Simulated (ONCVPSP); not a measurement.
# Ni: generating and testing an ONCV potential

Do these settings give a usable potential? It is generated, then checked for transferability, scattering, ghosts and hardness.

Program: ONCVPSP 4.0.1.1 (patched build). Reference atom: PBE, scalar-relativistic, spherical and spin-unpolarised. All values are calculated.

### Step 1. Settings

Typed settings, in words:

- element: nickel (Ni, Z = 28)
- type: optimised norm-conserving Vanderbilt (ONCV)
- frozen core: [Ne]
- valence charge: 18
- reference configuration: 3s2 3p6 3d8 4s1 4p1
- partial waves: 3s+4s: rc 1.05 bohr, ncon 4, nbas 7, qcut 13.3 1/bohr, 3 projectors, debl 4 Ha; 3p+4p: rc 1.50 bohr, ncon 3, nbas 7, qcut 10.7 1/bohr, 3 projectors, debl 1.4 Ha; 3d: rc 1.05 bohr, ncon 4, nbas 8, qcut 11.9 1/bohr, 2 projectors, debl 3.9 Ha
- local potential: polynomial inside 1.00 bohr (lpopt 5, dvloc0 3 Ha)
- core correction: Teter function, parameters optimised by the program

The outer shells as boxes (Hund's rule for the drawing; the calculation is spin-unpolarised):

```
[Ne] core
3s [↑↓]
3p [↑↓][↑↓][↑↓]
3d [↑↓][↑↓][↑↓][↑ ][↑ ]
4s [↑ ]
4p [↑ ][  ][  ]
```

The nodes and maxima of the atom's own shells, from an earlier all-electron run, set the scale for the radii.

All-electron outer shells of the reference configuration (PBE, scalar-relativistic, ld1.x):

```csv
shell,level (eV),outermost node (bohr),outermost maximum (bohr)
2s,-983.71,0.07,0.21
2p,-846.57,–,0.16
3s,-113.04,0.30,0.64
3p,-73.38,0.27,0.65
3d,-10.81,–,0.63
4s,-6.88,0.92,2.18
4p,-2.11,1.00,3.02
```

### Step 2. Generation

Ni.dat

```
# ATOM AND REFERENCE CONFIGURATION
# atsym  z   nc   nv     iexc    psfile
  Ni 28.00    3    5        4      upf
#
#   n    l    f
    1    0    2.00
    2    0    2.00
    2    1    6.00
    3    0    2.00
    3    1    6.00
    3    2    8.00
    4    0    1.00
    4    1    1.00
#
# PSEUDOPOTENTIAL AND OPTIMIZATION
# lmax
    2
#
#   l,   rc,      ep,       ncon, nbas, qcut
    0    1.05    0.00    4    7   13.30
    1    1.50    0.00    3    7   10.70
    2    1.05    0.00    4    8   11.90
#
# LOCAL POTENTIAL
# lloc, lpopt,  rc(5),   dvloc0
    4    5    1.00    3.00
#
# VANDERBILT-KLEINMAN-BYLANDER PROJECTORs
# l, nproj, debl
    0    3    4.00
    1    3    1.40
    2    2    3.90
#
# MODEL CORE CHARGE
# icmod, fcfact, rcfact
    4    0.60    0.00
#
# LOG DERIVATIVE ANALYSIS
# epsh1, epsh2, depsh
   -6.00    5.00    0.04
#
# OUTPUT GRID
# rlmax, drl
    6.00    0.01
#
# TEST CONFIGURATIONS
# ncnf
    4
# nvcnf
#   n    l    f
    5
    3    0    2.00
    3    1    6.00
    3    2    8.00
    4    0    2.00
    4    1    0.00
#
    5
    3    0    2.00
    3    1    6.00
    3    2    8.00
    4    0    1.00
    4    1    0.00
#
    5
    3    0    2.00
    3    1    6.00
    3    2    8.00
    4    0    0.00
    4    1    0.00
#
    5
    3    0    2.00
    3    1    6.00
    3    2    9.00
    4    0    0.00
    4    1    0.00
#
```

Started as:

```bash
$ oncvpsp.x < Ni.dat > Ni.out
```

The output, Ni.out (without the consistency checks and plot data):

```text
ONCVPSP  (Optimized Norm-Conservinng Vanderbilt PSeudopotential)
scalar-relativistic version 4.0.1.1, modified

#   n    l    f        energy (Ha)
    1    0    2.00    -3.0186620E+02
    2    0    2.00    -3.6150870E+01
    2    1    6.00    -3.1110979E+01
    3    0    2.00    -4.1542889E+00
    3    1    6.00    -2.6966055E+00
    3    2    8.00    -3.9729886E-01
    4    0    1.00    -2.5293995E-01
    4    1    1.00    -7.7730036E-02

Reference configufation results
  iterations    32
  all-electron total energy (Ha)   -1.52036827D+03

Begin loop to  construct optimized pseudo wave functions
and semi-local pseudopoentials for all angular momenta

   Wellstate for l =  0  n =  6
     eigenvalue =   3.7471
     asymptotic potential =   4.2471
     half-point radius =  2.9244

Calculating optimized projector #   1

 for l=   0

    Fraction of norm inside rc  0.869548
    Optimizing pswf for qcut=  13.31 a_B^-1,  ecut=  88.56 Ha
    Residual kinetic energy error=  3.17D-07 Ha

    Energy error per electron        Cutoff
         Ha          eV             Ha
         0.01000     0.27211       45.27
         0.00100     0.02721       57.48
         0.00010     0.00272       67.59
         0.00001     0.00027       76.01

Calculating optimized projector #   2

 for l=   0

    Fraction of norm inside rc  0.030118
    Optimizing pswf for qcut=  13.31 a_B^-1,  ecut=  88.56 Ha
    Residual kinetic energy error=  6.29D-08 Ha

    Energy error per electron        Cutoff
         Ha          eV             Ha
         0.01000     0.27211       30.82
         0.00100     0.02721       47.96
         0.00010     0.00272       61.33
         0.00001     0.00027       71.79

Calculating optimized projector #   3

 for l=   0

    Fraction of norm inside rc  0.034263
    Optimizing pswf for qcut=  13.31 a_B^-1,  ecut=  88.56 Ha
    Residual kinetic energy error=  3.96D-07 Ha

    Energy error per electron        Cutoff
         Ha          eV             Ha
         0.01000     0.27211       37.71
         0.00100     0.02721       54.15
         0.00010     0.00272       66.90
         0.00001     0.00027       77.40

   Wellstate for l =  1  n =  5
     eigenvalue =   1.3223
     asymptotic potential =   1.8223
     half-point radius =  3.5491

Calculating optimized projector #   1

 for l=   1

    Fraction of norm inside rc  0.970654
    Optimizing pswf for qcut=  10.69 a_B^-1,  ecut=  57.10 Ha
    Residual kinetic energy error=  2.18D-08 Ha

    Energy error per electron        Cutoff
         Ha          eV             Ha
         0.01000     0.27211       28.85
         0.00100     0.02721       36.10
         0.00010     0.00272       42.08
         0.00001     0.00027       47.07

Calculating optimized projector #   2

 for l=   1

    Fraction of norm inside rc  0.026422
    Optimizing pswf for qcut=  10.69 a_B^-1,  ecut=  57.10 Ha
    Residual kinetic energy error=  2.78D-09 Ha

    Energy error per electron        Cutoff
         Ha          eV             Ha
         0.01000     0.27211       17.80
         0.00100     0.02721       26.99
         0.00010     0.00272       34.97
         0.00001     0.00027       41.62

Calculating optimized projector #   3

 for l=   1

    Fraction of norm inside rc  0.100761
    Optimizing pswf for qcut=  10.69 a_B^-1,  ecut=  57.10 Ha
    Residual kinetic energy error=  1.98D-08 Ha

    Energy error per electron        Cutoff
         Ha          eV             Ha
         0.01000     0.27211       23.89
         0.00100     0.02721       32.52
         0.00010     0.00272       39.83
         0.00001     0.00027       45.84

   Wellstate for l =  2  n =  5
     eigenvalue =   3.5027
     asymptotic potential =   4.0027
     half-point radius =  2.5522

Calculating optimized projector #   1

 for l=   2

    Fraction of norm inside rc  0.639868
    Optimizing pswf for qcut=  11.91 a_B^-1,  ecut=  70.97 Ha
    Residual kinetic energy error=  8.50D-04 Ha

    Energy error per electron        Cutoff
         Ha          eV             Ha
         0.01000     0.27211       58.99
         0.00100     0.02721       70.24
         0.00010     0.00272      197.90
         0.00001     0.00027      245.93

Calculating optimized projector #   2

 for l=   2

    Fraction of norm inside rc  0.065568
    Optimizing pswf for qcut=  11.91 a_B^-1,  ecut=  70.97 Ha
    Residual kinetic energy error=  1.42D-03 Ha

    Energy error per electron        Cutoff
         Ha          eV             Ha
         0.01000     0.27211       59.78
         0.00100     0.02721       73.79
         0.00010     0.00272      173.28
         0.00001     0.00027      268.41

Construct Vanderbilt / Kleinmman-Bylander projectors

B matrix Hermiticity error, ll=   0
   1   2    4.5153E-04
   1   3    9.6237E-04
   2   3   -1.3850E-04

  Orthonormal projector coefficients  2.7863E+01  2.3038E+00 -7.2623E-01

B matrix Hermiticity error, ll=   1
   1   2    1.6563E-04
   1   3   -4.4215E-04
   2   3    3.2580E-05

  Orthonormal projector coefficients -7.3114E+00 -2.1438E+00 -1.8683E-01

B matrix Hermiticity error, ll=   2
   1   2   -4.4898E-04

  Orthonormal projector coefficients -1.5902E+01 -5.3503E+00

Model core correction analysis
  based on d2Exc/dn_idn_j

d2excae - all-electron derivatives

   -4.359451D-02   -4.041949D-02   -2.950941D-02   -2.103076D-03
   -7.910652D-04
   -4.041969D-02   -3.878450D-02   -2.913625D-02   -2.522538D-03
   -8.952262D-04
   -2.950981D-02   -2.913648D-02   -2.695352D-02   -7.143957D-03
   -2.880580D-03
   -2.102809D-03   -2.522042D-03   -7.142532D-03   -3.386473D-02
   -2.527179D-02
   -7.910375D-04   -8.951235D-04   -2.879186D-03   -2.526406D-02
   -3.002666D-02

d2excps - pseudofunction derivatives with no core correction

   -4.395776D-02   -4.129794D-02   -3.258326D-02   -2.232496D-03
   -8.621666D-04
   -4.129797D-02   -3.928539D-02   -3.183323D-02   -2.606623D-03
   -9.247683D-04
   -3.258356D-02   -3.183340D-02   -2.859651D-02   -7.273401D-03
   -2.943881D-03
   -2.232199D-03   -2.606128D-03   -7.271980D-03   -3.387261D-02
   -2.528027D-02
   -8.621359D-04   -9.246658D-04   -2.942489D-03   -2.527254D-02
   -3.002748D-02

rms 2nd derivative error    1.235639E-03

rmatch, rhocmatch    0.3757   58.4180

Coarse scan for minimum error
  matrix elements: rms 2nd-derivative errors (mHa)
  column index : amplitude prefactor to rhocmatch
  row index : scale prefactor to rmatch

         1.500  2.000  2.500  3.000  3.500  4.000  4.500  5.000  5.500  6.000

  1.0    1.190  1.190  1.194  1.198  1.203  1.208  1.213  1.218  1.222  1.226
  1.1    1.141  1.132  1.131  1.134  1.139  1.145  1.152  1.157  1.163  1.167
  1.2    1.087  1.073  1.073  1.079  1.088  1.097  1.105  1.113  1.120  1.127
  1.3    1.039  1.030  1.039  1.053  1.069  1.083  1.097  1.109  1.120  1.131
  1.4    1.006  1.017  1.043  1.073  1.101  1.127  1.152  1.176  1.199  1.221
  1.5    0.999  1.043  1.099  1.154  1.206  1.255  1.302  1.347  1.392  1.437
  1.6    1.026  1.120  1.219  1.312  1.400  1.483  1.563  1.641  1.717  1.792
  1.7    1.099  1.257  1.412  1.555  1.688  1.815  1.936  2.053  2.166  2.275
  1.8    1.223  1.457  1.677  1.878  2.065  2.241  2.408  2.568  2.721  2.868
  1.9    1.400  1.718  2.009  2.274  2.519  2.748  2.963  3.167  3.361  3.546

Nelder-Mead iteration
 converged in  37 steps
amplitude prefactor, scale prefactor
    0.0708    4.4041

Optimized Teter model core charge

d2excps - pseudofunction derivatives with core correction

   -4.234443D-02   -3.950619D-02   -3.118504D-02   -2.154894D-03
   -8.363013D-04
   -3.950635D-02   -3.757086D-02   -3.042428D-02   -2.501235D-03
   -9.043242D-04
   -3.118531D-02   -3.042443D-02   -2.725588D-02   -7.016782D-03
   -2.884552D-03
   -2.154674D-03   -2.500824D-03   -7.015756D-03   -3.313006D-02
   -2.495919D-02
   -8.362789D-04   -9.042321D-04   -2.883225D-03   -2.495065D-02
   -2.987007D-02

rms 2nd derivative error    7.623977E-04

Pseudoatom total energy -168.366008

Diagnostic tests using Vanderbilt-Kleinman-Bylander pseudopotentials
  1 or more projectors used as specified by nproj input data

   l    rcore       rmatch      e in        delta e   norm test  slope test

   0   1.0512465   1.0831647  -4.1542889  -0.0000124   1.0002213   1.0002269
   0   1.0512465   1.0831647  -0.2529399   0.0000117   1.0001032   1.0000772
   0   1.0512465   1.0831647   3.7470600   0.0003723   1.0005170   1.0005170

   1   1.5051626   1.5508626  -2.6966055  -0.0001437   1.0003128   1.0002705
   1   1.5051626   1.5508626  -0.0777300  -0.0000196   0.9996626   1.0000419
   1   1.5051626   1.5508626   1.3222700  -0.0009158   1.0002681   1.0002681

   2   1.0512465   1.0831647  -0.3972989  -0.0000031   1.0001293   1.0001382
   2   1.0512465   1.0831647   3.5027011   0.0000756   1.0003531   1.0003531

 Testing for bound ghosts
   n   l    E NL Schr. Eq   E Basis Diag.   E Cutoff

   1   0       -4.154301       -4.154270    238.19
   2   0       -0.252928        0.085863    238.19

   2   1       -2.696749       -2.696745    134.52
   3   1       -0.077750        0.065437    134.52

   3   2       -0.397302       -0.383015    311.50

 Testing for highly-localized positive-energy ghosts
       l    <radius>/rc     E Basis Diag.   E Cutoff

Test configuration 0

   n   l     f        eae           eps        diff
   1   0  2.0000 -301.86620014
   2   0  2.0000  -36.15087028
   2   1  6.0000  -31.11097911
   3   0  2.0000   -4.15428891   -4.15430130   -1.24D-05
   3   1  6.0000   -2.69660547   -2.69674921   -1.44D-04
   3   2  8.0000   -0.39729886   -0.39730198   -3.13D-06
   4   0  1.0000   -0.25293995   -0.25292827    1.17D-05
   4   1  1.0000   -0.07773004   -0.07774961   -1.96D-05

    Total energies and differences
      AE_ref= -1.52036827D+03  AE_tst= -1.52036827D+03  dif=  0.00D+00
      PS_ref= -1.68366008D+02  PS_tst= -1.68366008D+02  dif=  5.40D-12
      PSP excitation error= -5.40D-12

Test configuration 1

   n   l     f        eae           eps        diff
   1   0  2.0000 -301.79302479
   2   0  2.0000  -36.08165790
   2   1  6.0000  -31.04152425
   3   0  2.0000   -4.08135507   -4.08148514   -1.30D-04
   3   1  6.0000   -2.62346029   -2.62365008   -1.90D-04
   3   2  8.0000   -0.32611809   -0.32601442    1.04D-04
   4   0  2.0000   -0.20737762   -0.20726245    1.15D-04

    Total energies and differences
      AE_ref= -1.52036827D+03  AE_tst= -1.52053716D+03  dif= -1.69D-01
      PS_ref= -1.68366008D+02  PS_tst= -1.68534851D+02  dif= -1.69D-01
      PSP excitation error= -5.28D-05

Test configuration 2

   n   l     f        eae           eps        diff
   1   0  2.0000 -302.12970706
   2   0  2.0000  -36.41105929
   2   1  6.0000  -31.37153017
   3   0  2.0000   -4.41610021   -4.41614294   -4.27D-05
   3   1  6.0000   -2.95872329   -2.95890834   -1.85D-04
   3   2  8.0000   -0.65871516   -0.65886987   -1.55D-04
   4   0  1.0000   -0.48450941   -0.48478719   -2.78D-04

    Total energies and differences
      AE_ref= -1.52036827D+03  AE_tst= -1.52019455D+03  dif=  1.74D-01
      PS_ref= -1.68366008D+02  PS_tst= -1.68192184D+02  dif=  1.74D-01
      PSP excitation error= -1.09D-04

Test configuration 3

   n   l     f        eae           eps        diff
   1   0  2.0000 -302.52322818
   2   0  2.0000  -36.79354193
   2   1  6.0000  -31.75492161
   3   0  2.0000   -4.80484065   -4.80577839   -9.38D-04
   3   1  6.0000   -3.34774717   -3.34891809   -1.17D-03
   3   2  8.0000   -1.04241554   -1.04398489   -1.57D-03

    Total energies and differences
      AE_ref= -1.52036827D+03  AE_tst= -1.51955692D+03  dif=  8.11D-01
      PS_ref= -1.68366008D+02  PS_tst= -1.67553386D+02  dif=  8.13D-01
      PSP excitation error= -1.28D-03

Test configuration 4

   n   l     f        eae           eps        diff
   1   0  2.0000 -301.91711306
   2   0  2.0000  -36.17463299
   2   1  6.0000  -31.13742588
   3   0  2.0000   -4.20150308   -4.20072681    7.76D-04
   3   1  6.0000   -2.74970518   -2.74940368    3.02D-04
   3   2  9.0000   -0.47638635   -0.47659454   -2.08D-04

    Total energies and differences
      AE_ref= -1.52036827D+03  AE_tst= -1.52030496D+03  dif=  6.33D-02
      PS_ref= -1.68366008D+02  PS_tst= -1.68302324D+02  dif=  6.37D-02
      PSP excitation error= -3.76D-04
```

It took 10 s on 1 thread of Neoverse-V1, shared host.

Partial waves on a coarse radial grid (AE all-electron, PS pseudo):

```tsv
r (bohr)	3d AE	3d PS	3s AE	3s PS
0.075	0.0490	0.0088	-0.0592	0.1065
0.150	0.2179	0.0654	-0.6695	0.2372
0.225	0.4343	0.1975	-0.5158	0.4051
0.300	0.6342	0.3991	-0.0002	0.6057
0.375	0.7898	0.6329	0.5331	0.8181
0.450	0.8963	0.8485	0.9374	1.0123
0.525	0.9579	1.0047	1.1810	1.1595
0.600	0.9832	1.0828	1.2869	1.2420
0.675	0.9813	1.0854	1.2904	1.2553
0.750	0.9607	1.0349	1.2279	1.2092
0.825	0.9278	0.9632	1.1275	1.1204
0.900	0.8874	0.8967	1.0093	1.0076
0.975	0.8429	0.8435	0.8867	0.8864
1.050	0.7967	0.7966	0.7681	0.7679
1.125	0.7503	0.7502	0.6580	0.6579
1.200	0.7048	0.7047	0.5589	0.5588
1.275	0.6607	0.6606	0.4714	0.4713
1.350	0.6186	0.6185	0.3954	0.3953
1.425	0.5785	0.5785	0.3301	0.3300
1.500	0.5407	0.5406	0.2745	0.2745
1.575	0.5051	0.5050	0.2276	0.2275
1.650	0.4717	0.4716	0.1881	0.1881
1.725	0.4404	0.4403	0.1551	0.1551
1.800	0.4111	0.4111	0.1277	0.1276
1.875	0.3838	0.3838	0.1049	0.1049
1.950	0.3583	0.3583	0.0860	0.0860
```

Densities times 4π (e/bohr³); a dash where the program caps the true core:

```tsv
r (bohr)	pseudo valence	true core	model core
0.075	6.196	–	4.108
0.225	26.74	–	3.9
0.375	57.8	59.33	3.512
0.525	65.63	4.594	2.998
0.675	47.01	0.3328	2.422
0.825	25.67	0.02383	1.846
0.975	13.07	0.001719	1.324
1.125	6.76	0.0001263	0.8894
1.275	3.622	9.468e-06	0.5561
1.425	2.052	7.15e-07	0.3208
1.575	1.239	7.104e-08	0.1688
1.725	0.7962	0	0.07949
1.875	0.5427	0	0.03258
```

### Step 3. Transferability, from the output's test configurations

Energies count from the reference configuration 3s2 3p6 3d8 4s1 4p1; the error is all-electron less pseudo.

| valence configuration | charge | ΔE all-electron (eV) | error AE − PS (meV) |
| --- | --- | --- | --- |
| 3s2 3p6 3d8 4s2 4p0 | 0 | -4.596 | -1.4 |
| 3s2 3p6 3d8 4s1 4p0 | +1 | 4.727 | -3.0 |
| 3s2 3p6 3d8 4s0 4p0 | +2 | 22.078 | -35 |
| 3s2 3p6 3d9 4s0 4p0 | +1 | 1.723 | -10 |

### Step 4. Scattering by logarithmic derivatives

Taken from the files of the generation run. The phase is arctan(r·R′/R) of the radial function R, unwrapped, with energies in Ha. A pole is an energy at which the radial function vanishes at the test radius. The pseudo phase is shifted by a multiple of π to meet the all-electron one at the reference energy. Levels narrower than the energy grid can be missing from the poles. The last column is the largest difference on the grid between −0.5 and +0.5 Ha.

| channel | radius (bohr) | reference (Ha) | poles AE | poles PS | window around the reference with phases within 0.05 rad (Ha) | largest difference near zero (rad) |
| --- | --- | --- | --- | --- | --- | --- |
| s | 1.06 | -0.25 | -2.36 | -2.36 | the whole range | 0.000 |
| p | 1.52 | -0.08 | -2.44 | -2.44 | the whole range | 0.001 |
| d | 1.06 | -0.40 | 1.51 | 1.51 | the whole range | 0.000 |

Phases (rad) along the scan:

```tsv
E (Ha)	p AE	p PS	s AE	s PS
-5.96	1.301	1.301	0.082	0.083
-5.40	1.274	1.274	-0.513	-0.513
-4.84	1.237	1.237	-0.965	-0.965
-4.28	1.176	1.176	-1.223	-1.223
-3.72	1.043	1.043	-1.375	-1.375
-3.16	0.379	0.379	-1.474	-1.474
-2.60	-1.448	-1.448	-1.546	-1.546
-2.04	-1.730	-1.730	-1.601	-1.601
-1.48	-1.855	-1.855	-1.649	-1.649
-0.92	-1.968	-1.968	-1.691	-1.691
-0.36	-2.115	-2.115	-1.731	-1.731
0.20	-2.358	-2.358	-1.771	-1.771
0.76	-2.814	-2.815	-1.813	-1.813
1.32	-3.490	-3.491	-1.860	-1.860
1.88	-3.998	-3.998	-1.915	-1.915
2.44	-4.264	-4.265	-1.981	-1.980
3.00	-4.412	-4.412	-2.064	-2.064
3.56	-4.503	-4.503	-2.176	-2.176
4.12	-4.567	-4.567	-2.332	-2.331
4.68	-4.614	-4.614	-2.555	-2.555
```

### Step 5. Convergence and ghost test

From the same output: the cutoffs (Ha) at which the residual kinetic energy of the hardest occupied pseudo-wave falls to 1 and 0.1 mHa per electron are 70 Ha and 198 Ha.

The program's own ghost test: no bound ghost flagged; no localised positive-energy state flagged.

Cutoff (Ha) at which the first wave of each channel reaches a given error (Ha per electron):

```tsv
error	s	p	d
1.0e-02	45.3	28.9	59.0
3.2e-03	51.8	32.6	64.4
1.0e-03	57.5	36.1	70.2
3.2e-04	63.1	39.2	124.4
1.0e-04	67.6	42.1	197.9
3.2e-05	72.4	44.8	217.8
1.0e-05	76.0	47.1	245.9
```

### Step 6. Results

```
                                                quantity                             value
  cutoffs for 1 and 0.1 mHa per electron, occupied waves                  70 Ha and 198 Ha
                                            bound ghosts                        none found
                                          GHOST(+) flags                none at low energy
                            largest test error (AE − PS)  -35 meV, for 3s2 3p6 3d8 4s0 4p0
largest phase difference near zero energy, channels read                         0.001 rad
 rms error of d²Exc/dn², without and with the model core                 1.24 and 0.76 mHa
```

What this shows: By total energies transferability is fair: the largest error is 35 meV on 22.1 eV, for 3s2 3p6 3d8 4s0 4p0. By its cutoff, 70 Ha for the looser tolerance, it is very hard. The tighter tolerance needs 198 Ha, and converged work needs a cutoff nearer that. At the looser tolerance the 3d wave is the slowest; 3s needs 57 Ha. It is free of bound ghosts as far as tested. Near zero energy the phases of the channels with partial waves agree within 0.001 rad.
